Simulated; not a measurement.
# SnW: a trial structure relaxed, part 3 of 3

Where does SnW go from the start given, TlF type (Pbcm, No. 57)?

DFT PBE, scalar-relativistic, plane waves, PAW.

### Step 4. Relaxing cell and atoms

input.yaml

```yaml
crystal:
  lattice:
    - [3.233912439, 0.0, 0.0]
    - [0.0, 3.233912439, 0.0]
    - [0.0, 0.0, 8.3269600069]
  atoms:
    - { symbol: Sn, position: [0.5, 0.0, 0.6865039246] }
    - { symbol: Sn, position: [0.0, 0.5, 0.3134960754] }
    - { symbol: W, position: [0.5, 0.0, 0.0800924355] }
    - { symbol: W, position: [0.0, 0.5, 0.9199075645] }
basis:
  ecutwfc: 420
kpoints:
  mp_grid: { grid: [14, 14, 6] }
hamiltonian:
  xc: pbe
scf:
  occupations: { method: gaussian, width: 0.1 }
output:
  forces: true
  stress: true
  eigenvalues: true
relax:
  adjacent_minimum: "off"
  f_tol: 0.01
  max_steps: 80
  cell: { stress_tol: 0.05 }
```

The log of the run:

```text
Warning: RAYON_NUM_THREADS=1 ignored (pool sized by the plan → 1); use --threads N
Engine: dft, aarch64-unknown-linux-gnu
Pseudopotentials: kind: paw
Pseudopotential: Sn, paw, valence charge 14, recommended cutoff 420 eV (normal), Sn.paw
Pseudopotential: W, paw, valence charge 14, recommended cutoff 420 eV (normal), W.paw
Functional definition: PBE
  parameter kappa = 0.804
  parameter beta = 0.06672455060314922
  exchange = pbe_x(kappa = kappa, mu = beta*pi^2/3)
  correlation = pbe_c(beta = beta)
Crystal: 4 atoms, lattice volume = 87.085 Å³
Basis set: ecut = 420 eV, 1707 PW (Γ), exchange–correlation on 48×48×120 points (8 copies of the dense FFT grid, shifted against one another)
Bands: 34, of which v1, the nominal top of the filled ones, is band 28 counted from 1 (27 counted from 0)
Symmetry: 16 space group operations
Space group: P4/nmm (ITA 129), of the structure as read, at distance tolerance 4.4e-5 Å
k-points: 144 of 1176
Non-local potential: Sn, projectors of the file, l = 0: 2, l = 1: 2, l = 2: 2, l = 3: 2
Non-local potential: W, projectors of the file, l = 0: 3, l = 1: 2, l = 2: 2, l = 3: 1
PAW form: soft (Blöchl's): semilocal exchange-correlation on the pseudo side does not see the compensation charge
PAW one-centre angular grid: Sn, 590 points (default); XC on 64 Gauss nodes
PAW one-centre angular grid: W, 590 points (default); XC on 64 Gauss nodes
Initial density: superposition of atomic densities (neutral atoms: chi_scale 0, normalization atom), corrected by the library's trained network
Initial wavefunctions: pseudopotential atomic-orbital guess
Functional: x = pbe(κ = 0.804, μ = 0.2195149727645171), c = pbe(β = 0.06672455060314922)
SCF iter   1: F=—  HF=-32816.689075 eV  |F-HF|=—  |Δ(HF+E_count)|=         —  Δρ=4.12e-3  dr2=1.63e-2  ethr=1.77e-3  ⟨swp⟩=5.9  Hψ=19713  notcnv=0
preconditioner: auto → Kerker (q_TF=auto, 2.535 Å⁻¹)  [metal: Δε(μ)=0.003 eV  Ē_g=14.617 eV  σ=0.100 eV  W_gap=0.01  n_scr=26 (ndim 8)  ℏωp=25.2 eV  f_vac=0.000  D(μ)=2.55/eV (n_scr^D=18)]
SCF iter   2: F=—  HF=-32816.688276 eV  |F-HF|=—  |Δ(HF+E_count)|=   7.98e-4  Δρ=2.51e-3  dr2=6.11e-3  ethr=2.92e-5  ⟨swp⟩=1.5  Hψ=6184  notcnv=0
SCF iter   3: F=—  HF=-32816.687677 eV  |F-HF|=—  |Δ(HF+E_count)|=   6.00e-4  Δρ=2.88e-4  dr2=9.56e-5  ethr=1.09e-5  ⟨swp⟩=2.0  Hψ=6016  notcnv=0
SCF iter   4: F=—  HF=-32816.687680 eV  |F-HF|=—  |Δ(HF+E_count)|=   3.56e-6  Δρ=5.75e-5  dr2=4.39e-6  ethr=1.71e-7  ⟨swp⟩=2.1  Hψ=6879  notcnv=0
SCF iter   5: F=—  HF=-32816.687680 eV  |F-HF|=—  |Δ(HF+E_count)|=   2.96e-7  Δρ=1.85e-5  dr2=4.91e-7  ethr=7.85e-9  ⟨swp⟩=2.1  Hψ=7639  notcnv=0
SCF iter   6: F=-32816.687680 eV  HF=-32816.687680 eV  |F-HF|=1.72e-8  |Δ(HF+E_count)|=   6.55e-8  Δρ=5.60e-6  dr2=5.84e-8  ethr=1.79e-10  ⟨swp⟩=9.0  Hψ=21850  notcnv=0
SCF 1 converged in 6 iterations: F = -32816.687680 eV  dr2 = 5.84e-8
relax step   1: F+E_penalty+E_count = -32816.68767994 eV  Δ(F+E_penalty+E_count) = +0.000e0 eV  max|allowed force component| = 1.165e-2 eV/Å  Δτ_max = 0.0000 Å  P = +0.328 GPa  Ω = 87.085 Å³  (6 SCF iters, dr2 threshold 1.00e-7 eV, accepted)
Crystal: 4 atoms, lattice volume = 87.683 Å³
Basis set: ecut = 420 eV, 1723 PW (Γ), exchange–correlation on 48×48×120 points (8 copies of the dense FFT grid, shifted against one another)
Initial density: handed on by an earlier stage of this run
Initial wavefunctions: those handed on with the density
iter 1 solved again at ethr=8.10e-7 eV; its pass at ethr=3.10e-3 eV (dr2=4.53e-4 eV) is discarded
SCF iter   1: F=—  HF=-32816.687523 eV  |F-HF|=—  |Δ(HF+E_count)|=         —  Δρ=8.57e-4  dr2=3.47e-4  ethr=8.10e-7  ⟨swp⟩=2.4  Hψ=27854  notcnv=0
preconditioner: auto → Kerker (q_TF=auto, 2.532 Å⁻¹)  [metal: Δε(μ)=0.026 eV  Ē_g=14.575 eV  σ=0.100 eV  W_gap=0.14  n_scr=26 (ndim 8)  ℏωp=25.1 eV  f_vac=0.000  D(μ)=2.56/eV (n_scr^D=18)]
SCF iter   2: F=—  HF=-32816.687513 eV  |F-HF|=—  |Δ(HF+E_count)|=   1.09e-5  Δρ=5.09e-4  dr2=1.44e-4  ethr=6.20e-7  ⟨swp⟩=1.0  Hψ=4896  notcnv=0
SCF iter   3: F=—  HF=-32816.687503 eV  |F-HF|=—  |Δ(HF+E_count)|=   9.31e-6  Δρ=5.49e-5  dr2=2.66e-6  ethr=2.57e-7  ⟨swp⟩=2.2  Hψ=5953  notcnv=0
iter 4 did not close the SCF: its close was put off for the readings that it lacked (scf_convergence_deferred on its scf_iter line)
SCF iter   4: F=-32816.687503 eV  HF=-32816.687503 eV  |F-HF|=6.78e-8  |Δ(HF+E_count)|=   2.19e-7  Δρ=1.22e-5  dr2=2.48e-7  ethr=4.74e-9  ⟨swp⟩=2.2  Hψ=6724  notcnv=0
iter 5 did not close the SCF: its close was put off for the readings that it lacked (scf_convergence_deferred on its scf_iter line)
SCF iter   5: F=-32816.687503 eV  HF=-32816.687503 eV  |F-HF|=2.98e-8  |Δ(HF+E_count)|=   1.38e-8  Δρ=4.29e-6  dr2=5.18e-8  ethr=4.43e-10  ⟨swp⟩=2.2  Hψ=7150  notcnv=0
SCF iter   6: F=-32816.687503 eV  HF=-32816.687503 eV  |F-HF|=6.48e-9  |Δ(HF+E_count)|=   1.24e-9  Δρ=1.85e-6  dr2=1.01e-8  ethr=9.26e-11  ⟨swp⟩=1.8  Hψ=14321  notcnv=0
the search or the solves at the SCF's close seem to have found levels that the self-consistency loop had missed (the run counts 2). By its estimate they hold under 1e-12 electrons; where the run keeps them, the occupations were computed again with them
SCF 2 converged in 6 iterations: F = -32816.687503 eV  dr2 = 1.01e-8
relax step   2: F+E_penalty+E_count = -32816.68750349 eV  Δ(F+E_penalty+E_count) = +1.765e-4 eV  max|allowed force component| = 7.031e-2 eV/Å  Δτ_max = 0.0034 Å  P = -0.627 GPa  Ω = 87.683 Å³  energy of the carried Pulay correction = -1.987e-4 eV  (6 SCF iters, dr2 threshold 4.00e-7 eV, accepted)
Crystal: 4 atoms, lattice volume = 87.155 Å³
iter 1 solved again at ethr=2.61e-7 eV; its pass at ethr=3.10e-3 eV (dr2=1.46e-4 eV) is discarded
SCF iter   1: F=—  HF=-32816.689641 eV  |F-HF|=—  |Δ(HF+E_count)|=         —  Δρ=5.28e-4  dr2=1.23e-4  ethr=2.61e-7  ⟨swp⟩=3.0  Hψ=25204  notcnv=0
preconditioner: auto → Kerker (q_TF=auto, 2.534 Å⁻¹)  [metal: Δε(μ)=0.009 eV  Ē_g=14.596 eV  σ=0.100 eV  W_gap=0.05  n_scr=26 (ndim 8)  ℏωp=25.2 eV  f_vac=0.000  D(μ)=2.59/eV (n_scr^D=18)]
SCF iter   2: F=—  HF=-32816.689631 eV  |F-HF|=—  |Δ(HF+E_count)|=   9.88e-6  Δρ=3.01e-4  dr2=4.54e-5  ethr=2.19e-7  ⟨swp⟩=1.0  Hψ=4896  notcnv=0
SCF iter   3: F=—  HF=-32816.689626 eV  |F-HF|=—  |Δ(HF+E_count)|=   5.00e-6  Δρ=3.33e-5  dr2=2.46e-6  ethr=8.12e-8  ⟨swp⟩=2.2  Hψ=7949  notcnv=0
SCF iter   4: F=—  HF=-32816.689626 eV  |F-HF|=—  |Δ(HF+E_count)|=   1.71e-7  Δρ=1.30e-5  dr2=5.24e-7  ethr=4.39e-9  ⟨swp⟩=1.0  Hψ=4903  notcnv=0
iter 5 did not close the SCF: its close was put off for the readings that it lacked (scf_convergence_deferred on its scf_iter line)
SCF iter   5: F=-32816.689626 eV  HF=-32816.689626 eV  |F-HF|=3.29e-8  |Δ(HF+E_count)|=   3.84e-8  Δρ=3.69e-6  dr2=4.31e-8  ethr=9.37e-10  ⟨swp⟩=2.0  Hψ=5836  notcnv=0
SCF iter   6: F=-32816.689626 eV  HF=-32816.689626 eV  |F-HF|=1.15e-9  |Δ(HF+E_count)|=   3.92e-9  Δρ=9.63e-7  dr2=2.37e-9  ethr=7.70e-11  ⟨swp⟩=2.0  Hψ=13874  notcnv=0
SCF 3 converged in 6 iterations: F = -32816.689626 eV  dr2 = 2.37e-9
relax step   3: F+E_penalty+E_count = -32816.68962609 eV  Δ(F+E_penalty+E_count) = -2.123e-3 eV  max|allowed force component| = 9.129e-3 eV/Å  Δτ_max = 0.0054 Å  P = -0.099 GPa  Ω = 87.155 Å³  energy of the carried Pulay correction = -2.323e-5 eV  (6 SCF iters, dr2 threshold 4.00e-7 eV, accepted)
Crystal: 4 atoms, lattice volume = 86.971 Å³
iter 1 solved again at ethr=2.78e-7 eV; its pass at ethr=3.10e-3 eV (dr2=1.56e-4 eV) is discarded
SCF iter   1: F=—  HF=-32816.689678 eV  |F-HF|=—  |Δ(HF+E_count)|=         —  Δρ=1.83e-4  dr2=1.56e-4  ethr=2.78e-7  ⟨swp⟩=2.0  Hψ=22889  notcnv=0
preconditioner: auto → Kerker (q_TF=auto, 2.535 Å⁻¹)  [metal: Δε(μ)=0.006 eV  Ē_g=14.601 eV  σ=0.100 eV  W_gap=0.03  n_scr=26 (ndim 8)  ℏωp=25.2 eV  f_vac=0.000  D(μ)=2.59/eV (n_scr^D=18)]
SCF iter   2: F=—  HF=-32816.689667 eV  |F-HF|=—  |Δ(HF+E_count)|=   1.12e-5  Δρ=9.81e-5  dr2=5.85e-5  ethr=2.78e-7  ⟨swp⟩=1.0  Hψ=4896  notcnv=0
SCF iter   3: F=—  HF=-32816.689665 eV  |F-HF|=—  |Δ(HF+E_count)|=   1.70e-6  Δρ=2.09e-5  dr2=2.99e-6  ethr=1.05e-7  ⟨swp⟩=1.7  Hψ=5061  notcnv=0
SCF iter   4: F=—  HF=-32816.689665 eV  |F-HF|=—  |Δ(HF+E_count)|=   6.63e-7  Δρ=8.60e-6  dr2=1.65e-7  ethr=5.34e-9  ⟨swp⟩=1.8  Hψ=5233  notcnv=0
iter 5 did not close the SCF: its close was put off for the readings that it lacked (scf_convergence_deferred on its scf_iter line)
SCF iter   5: F=-32816.689665 eV  HF=-32816.689665 eV  |F-HF|=4.39e-9  |Δ(HF+E_count)|=   3.17e-8  Δρ=3.00e-6  dr2=1.28e-8  ethr=2.94e-10  ⟨swp⟩=2.6  Hψ=7793  notcnv=0
SCF iter   6: F=-32816.689665 eV  HF=-32816.689665 eV  |F-HF|=1.86e-9  |Δ(HF+E_count)|=  2.91e-10  Δρ=1.17e-6  dr2=2.83e-9  ethr=2.28e-11  ⟨swp⟩=2.4  Hψ=16727  notcnv=0
SCF 4 converged in 6 iterations: F = -32816.689665 eV  dr2 = 2.83e-9
relax step   4: F+E_penalty+E_count = -32816.68966470 eV  Δ(F+E_penalty+E_count) = -3.861e-5 eV  max|allowed force component| = 2.756e-2 eV/Å  Δτ_max = 0.0009 Å  P = +0.156 GPa  Ω = 86.971 Å³  energy of the carried Pulay correction = +3.798e-5 eV  (6 SCF iters, dr2 threshold 5.25e-8 eV, rejected (line search))
Crystal: 4 atoms, lattice volume = 87.060 Å³
iter 1 solved again at ethr=1.57e-7 eV; its pass at ethr=3.10e-3 eV (dr2=8.78e-5 eV) is discarded
SCF iter   1: F=—  HF=-32816.689717 eV  |F-HF|=—  |Δ(HF+E_count)|=         —  Δρ=1.36e-4  dr2=8.54e-5  ethr=1.57e-7  ⟨swp⟩=2.0  Hψ=22866  notcnv=0
preconditioner: auto → Kerker (q_TF=auto, 2.535 Å⁻¹)  [metal: Δε(μ)=0.011 eV  Ē_g=14.600 eV  σ=0.100 eV  W_gap=0.06  n_scr=26 (ndim 8)  ℏωp=25.2 eV  f_vac=0.000  D(μ)=2.60/eV (n_scr^D=18)]
SCF iter   2: F=—  HF=-32816.689719 eV  |F-HF|=—  |Δ(HF+E_count)|=   1.92e-6  Δρ=7.32e-5  dr2=3.24e-5  ethr=1.53e-7  ⟨swp⟩=1.0  Hψ=4896  notcnv=0
SCF iter   3: F=—  HF=-32816.689716 eV  |F-HF|=—  |Δ(HF+E_count)|=   3.38e-6  Δρ=1.44e-5  dr2=1.51e-6  ethr=5.79e-8  ⟨swp⟩=1.6  Hψ=5059  notcnv=0
SCF iter   4: F=—  HF=-32816.689710 eV  |F-HF|=—  |Δ(HF+E_count)|=   6.17e-6  Δρ=6.25e-6  dr2=7.79e-8  ethr=2.70e-9  ⟨swp⟩=1.8  Hψ=5199  notcnv=0
SCF iter   5: F=—  HF=-32816.689710 eV  |F-HF|=—  |Δ(HF+E_count)|=   1.16e-8  Δρ=2.01e-6  dr2=7.62e-9  ethr=1.39e-10  ⟨swp⟩=2.8  Hψ=7786  notcnv=0
SCF iter   6: F=—  HF=-32816.689710 eV  |F-HF|=—  |Δ(HF+E_count)|=  2.98e-10  Δρ=7.50e-7  dr2=1.15e-9  ethr=1.36e-11  ⟨swp⟩=2.6  Hψ=7449  notcnv=0
SCF iter   7: F=—  HF=-32816.689710 eV  |F-HF|=—  |Δ(HF+E_count)|=  2.18e-10  Δρ=2.16e-7  dr2=6.36e-11  ethr=2.06e-12  ⟨swp⟩=2.0  Hψ=7740  notcnv=0
SCF iter   8: F=-32816.689710 eV  HF=-32816.689710 eV  |F-HF|=0.00e0  |Δ(HF+E_count)|=  3.64e-11  Δρ=5.48e-8  dr2=3.41e-12  ethr=1.00e-12  ⟨swp⟩=4.4  Hψ=15768  notcnv=0
SCF 5 converged in 8 iterations: F = -32816.689710 eV  dr2 = 3.41e-12
relax step   5: F+E_penalty+E_count = -32816.68970956 eV  Δ(F+E_penalty+E_count) = -8.347e-5 eV  max|allowed force component| = 1.240e-3 eV/Å  Δτ_max = 0.0008 Å  P = -0.012 GPa  Ω = 87.060 Å³  energy of the carried Pulay correction = +8.188e-6 eV  (8 SCF iters, accepted)
Initial wavefunctions: pseudopotential atomic-orbital guess (no wavefunctions were taken with the density)
iter 1 solved again at ethr=2.38e-8 eV; its pass at ethr=3.10e-3 eV (dr2=1.33e-5 eV) is discarded
SCF iter   1: F=—  HF=-32816.689696 eV  |F-HF|=—  |Δ(HF+E_count)|=         —  Δρ=3.06e-5  dr2=3.35e-8  ethr=2.38e-8  ⟨swp⟩=4.0  Hψ=34467  notcnv=0
preconditioner: auto → Kerker (q_TF=auto, 2.535 Å⁻¹)  [metal: Δε(μ)=0.007 eV  Ē_g=14.600 eV  σ=0.100 eV  W_gap=0.04  n_scr=26 (ndim 8)  ℏωp=25.2 eV  f_vac=0.000  D(μ)=2.60/eV (n_scr^D=18)]
SCF iter   2: F=—  HF=-32816.689701 eV  |F-HF|=—  |Δ(HF+E_count)|=   4.44e-6  Δρ=1.57e-5  dr2=9.15e-9  ethr=5.98e-11  ⟨swp⟩=2.6  Hψ=8798  notcnv=0
iter 3 did not close the SCF: its close was put off for the readings that it lacked (scf_convergence_deferred on its scf_iter line)
SCF iter   3: F=-32816.689701 eV  HF=-32816.689701 eV  |F-HF|=5.82e-11  |Δ(HF+E_count)|=   5.44e-7  Δρ=3.26e-7  dr2=2.72e-11  ethr=1.63e-11  ⟨swp⟩=2.1  Hψ=6689  notcnv=0
iter 4 did not close the SCF: its close was put off for the readings that it lacked (scf_convergence_deferred on its scf_iter line)
SCF iter   4: F=-32816.689701 eV  HF=-32816.689701 eV  |F-HF|=0.00e0  |Δ(HF+E_count)|=  5.82e-11  Δρ=6.03e-8  dr2=2.41e-12  ethr=1.00e-12  ⟨swp⟩=1.0  Hψ=4896  notcnv=0
iter 5 did not close the SCF: its close was put off for the readings that it lacked (scf_convergence_deferred on its scf_iter line)
SCF iter   5: F=-32816.689701 eV  HF=-32816.689701 eV  |F-HF|=1.46e-11  |Δ(HF+E_count)|=  7.28e-12  Δρ=1.16e-8  dr2=3.46e-13  ethr=1.00e-12  ⟨swp⟩=1.0  Hψ=4896  notcnv=0
iter 6 did not close the SCF: its close was put off for the readings that it lacked (scf_convergence_deferred on its scf_iter line)
SCF iter   6: F=-32816.689701 eV  HF=-32816.689701 eV  |F-HF|=0.00e0  |Δ(HF+E_count)|=  7.28e-12  Δρ=3.87e-9  dr2=5.98e-14  ethr=1.00e-12  ⟨swp⟩=1.0  Hψ=4896  notcnv=0
SCF iter   7: F=-32816.689701 eV  HF=-32816.689701 eV  |F-HF|=0.00e0  |Δ(HF+E_count)|=    0.00e0  Δρ=1.55e-9  dr2=3.45e-15  ethr=1.00e-12  ⟨swp⟩=2.1  Hψ=11767  notcnv=0
SCF 6 converged in 7 iterations: F = -32816.689701 eV  dr2 = 3.45e-15
relax step   6: F+E_penalty+E_count = -32816.68970108 eV  Δ(F+E_penalty+E_count) = +8.480e-6 eV  max|allowed force component| = 1.245e-3 eV/Å  Δτ_max = 0.0000 Å  P = -0.012 GPa  Ω = 87.060 Å³  stress off target by 3.43e-2 GPa  SCF on the basis re-selected at this cell (its energy is not comparable with the rows above)  (7 SCF iters)
basis re-selected at this cell: Δ(F+E_penalty+E_count) = +8.480e-6 eV, ΔP = -0.000 GPa vs the last step (what re-selecting the basis moved, of the pressure what is left beyond the Pulay correction that the steps carried, after the strain that the cell walked since its last selection, with what the two solves' SCF thresholds leave and, on support functions, any second-order correction that the steps lacked; it is no measure of the basis error at this ecutwfc). This SCF's stress stands 3.43e-2 GPa from its target on what of the cell is left free (relax.cell.stress_tol is 5.00e-2 GPa) and its largest allowed force component is 1.24e-3 eV/Å (relax.f_tol is 1.00e-2 eV/Å): within both
SCF converged after 7 iterations
Free energy (F): -32816.689701 eV
Harris-Foulkes:  -32816.689701 eV  (|F-HF|=0.00e0)
Internal energy: -32816.676704 eV  (E = F + TS)
E sigma→0 (E₀):  -32816.683203 eV
Entropy (-TS):   -0.012997 eV (-3.249 meV/atom)
Fermi energy:    14.650383 eV
--- Per-component energies (eV) ---
  E_band       = -419.909035
  E_kinetic    = 1272.982154
  E_local      = -4016.238215  (includes V_loc(G=0)·N_el)
  E_nonlocal   = -60.692951
  E_hartree    = 2007.473449
  E_xc         = -1297.739456
  E_vxc        = -668.195612  (∫ρ·V_xc dr)
  E_paw        = -25399.211585  (= ΣΔE_a)
  E_vpaw       = -962.711203  (= ΣTr[D̂ρ^β])
  E_aug_tail   = -0.000108  (compensation charges beyond the density's cutoff)
  E_ewald      = -5323.249991
  E_smearing   = -0.012997  (= −TS)
  E_closure    = 0.000000  (closes the sum)
  Σ components = -32816.689701   (vs F -32816.689701, Δ=0.00e0)
--- Forces (eV/Å), atoms counted from 1 ---
  atom   1  Sn     0.00000000     0.00000000    -0.00022239
  atom   2  Sn    -0.00000000    -0.00000000     0.00022239
  atom   3  W      0.00000000     0.00000000     0.00124454
  atom   4  W     -0.00000000    -0.00000000    -0.00124454
  max |Σ_I F_I| component: 2.17e-19 eV/Å
--- Stress (GPa, compression-positive) ---
       -0.000401      -0.000000       0.000000
       -0.000000      -0.000401       0.000000
        0.000000       0.000000      -0.034253
  P = ⅓ Tr σ = -0.0117 GPa (-0.117 kbar)
--- Band table (eV; the first three rows and the last of 144) ---
  k-point 0: bands = ["-59.0240", "-58.8488", "-23.4854", "-23.4854", "-23.4383", "-23.0579", "-22.7828", "-22.7828", "-6.6213", "-6.6139", "-6.4922", "-6.4883", "-6.4229", "-6.4229", "-6.4045", "-6.4045", "-6.3976", "-6.3938", "4.1283", "5.6517", "8.2240", "10.2476", "11.0204", "13.8858", "14.0959", "14.2923", "14.2923", "15.1569", "15.4603", "15.4603", "16.3965", "18.8039", "18.8327", "19.0756"]
  k-point 1: bands = ["-59.0240", "-58.8488", "-23.4854", "-23.4854", "-23.4383", "-23.0579", "-22.7828", "-22.7828", "-6.6213", "-6.6140", "-6.4919", "-6.4885", "-6.4231", "-6.4231", "-6.4042", "-6.4042", "-6.3975", "-6.3938", "4.1928", "5.4725", "8.4902", "10.2476", "10.8926", "13.7189", "14.0959", "14.2966", "14.2966", "15.1566", "15.4408", "15.4408", "16.4272", "18.8327", "19.0774", "19.2018"]
  k-point 2: bands = ["-59.0240", "-58.8488", "-23.4854", "-23.4854", "-23.4383", "-23.0579", "-22.7828", "-22.7828", "-6.6212", "-6.6141", "-6.4912", "-6.4892", "-6.4236", "-6.4236", "-6.4038", "-6.4038", "-6.3975", "-6.3939", "4.3800", "5.0973", "9.1086", "10.2476", "10.4981", "13.4353", "14.0959", "14.3057", "14.3057", "15.1559", "15.4028", "15.4028", "16.4680", "18.8327", "19.5332", "19.5332"]
  k-point 143: bands = ["-58.9240", "-58.9240", "-23.7721", "-23.7721", "-23.2180", "-23.2180", "-22.8071", "-22.8071", "-6.5420", "-6.5420", "-6.4979", "-6.4979", "-6.4631", "-6.4631", "-6.3721", "-6.3721", "-6.2994", "-6.2994", "9.0584", "9.0584", "11.3560", "11.3560", "11.7400", "11.7400", "12.6292", "12.6292", "13.8332", "13.8332", "15.8143", "15.8143", "16.4544", "16.4544", "17.8672", "17.8672"]
--- Relaxed structure (5 steps of the walk, 4 accepted, 1 SCFs on fresh bases) ---
  F+E_penalty+E_count = -32816.68970108 eV   max|allowed force component| = 1.245e-3 eV/Å   (the final SCF, on the basis selected at the relaxed cell)
  cell:  # Å, volume = 87.0604 Å³
    - [3.245239463915713, -9.133441152991937e-34, 3.5128619819199756e-35]
    - [-6.323151567455956e-34, 3.245239463915713, 1.7564309909599878e-35]
    - [-9.045223636992575e-35, 4.5226118184962874e-35, 8.266600621308005]
  atoms:
    - { symbol: Sn, position: [0.5, 2.977708859957224e-35, 0.6859041758547777] }
    - { symbol: Sn, position: [2.1460440807113596e-34, 0.5, 0.3140958241452224] }
    - { symbol: W, position: [0.5, -2.977708859957227e-35, 0.0803003336758706] }
    - { symbol: W, position: [-1.7621987979824979e-34, 0.5, 0.9196996663241295] }
```

It took 1.8 min on 1 thread of an Arm CPU, shared host; peak memory 0.58 GiB.

Step by step:

| step | energy from step 1 (eV/cell) | largest force component (eV/Å) | pressure (GPa) | volume (Å³) |
| --- | --- | --- | --- | --- |
| 1 | 0.0000 | 0.0116 | 0.33 | 87.08 |
| 2 | 0.0002 | 0.0703 | -0.63 | 87.68 |
| 3 | -0.0019 | 0.0091 | -0.10 | 87.15 |
| 4 | -0.0020 | 0.0276 | 0.16 | 86.97 |
| 5 | -0.0020 | 0.0012 | -0.01 | 87.06 |
| 6 | -0.0020 | 0.0012 | -0.01 | 87.06 |

Step 1 is the start. Step 6 repeats the geometry before it on a plane-wave basis chosen anew for that cell, so its energy need not be comparable with the rows above.

|  | before | after | change |
| --- | --- | --- | --- |
| a (Å) | 3.234 | 3.245 | +0.4 % |
| b (Å) | 3.234 | 3.245 | +0.4 % |
| c (Å) | 8.327 | 8.267 | -0.7 % |
| volume (Å³/atom) | 21.77 | 21.77 | 0.0 % |
| shortest distance (Å) | 2.647 | 2.651 | +0.1 % |
| space group (0.01 Å) | P4/nmm | P4/nmm | same |

The run keeps the 16 symmetry operations of the start, so it could not have lowered the symmetry.

### Step 5. Results

What follows sums up all 3 parts. Changes of volume or cell count from the first structure of part 1.

Formation energies count from the elements, computed with the same settings in runs not shown here.

| quantity | value |
| --- | --- |
| cell | a = 3.245 Å, b = 3.245 Å, c = 8.267 Å, α = 90.00°, β = 90.00°, γ = 90.00° |
| space group | P4/nmm (No. 129) |
| volume | 21.77 Å³/atom |
| gap on the mesh | none (metal) |
| formation energy from the elements | +0.348 eV/atom |

What this shows: The structure ended in another space group than at the start: Pbcm to P4/nmm. The formation energy of +0.35 eV/atom is positive, so the elements lie lower than this structure; another structure of the compound can lie lower. The runs treat W without spin-orbit coupling.
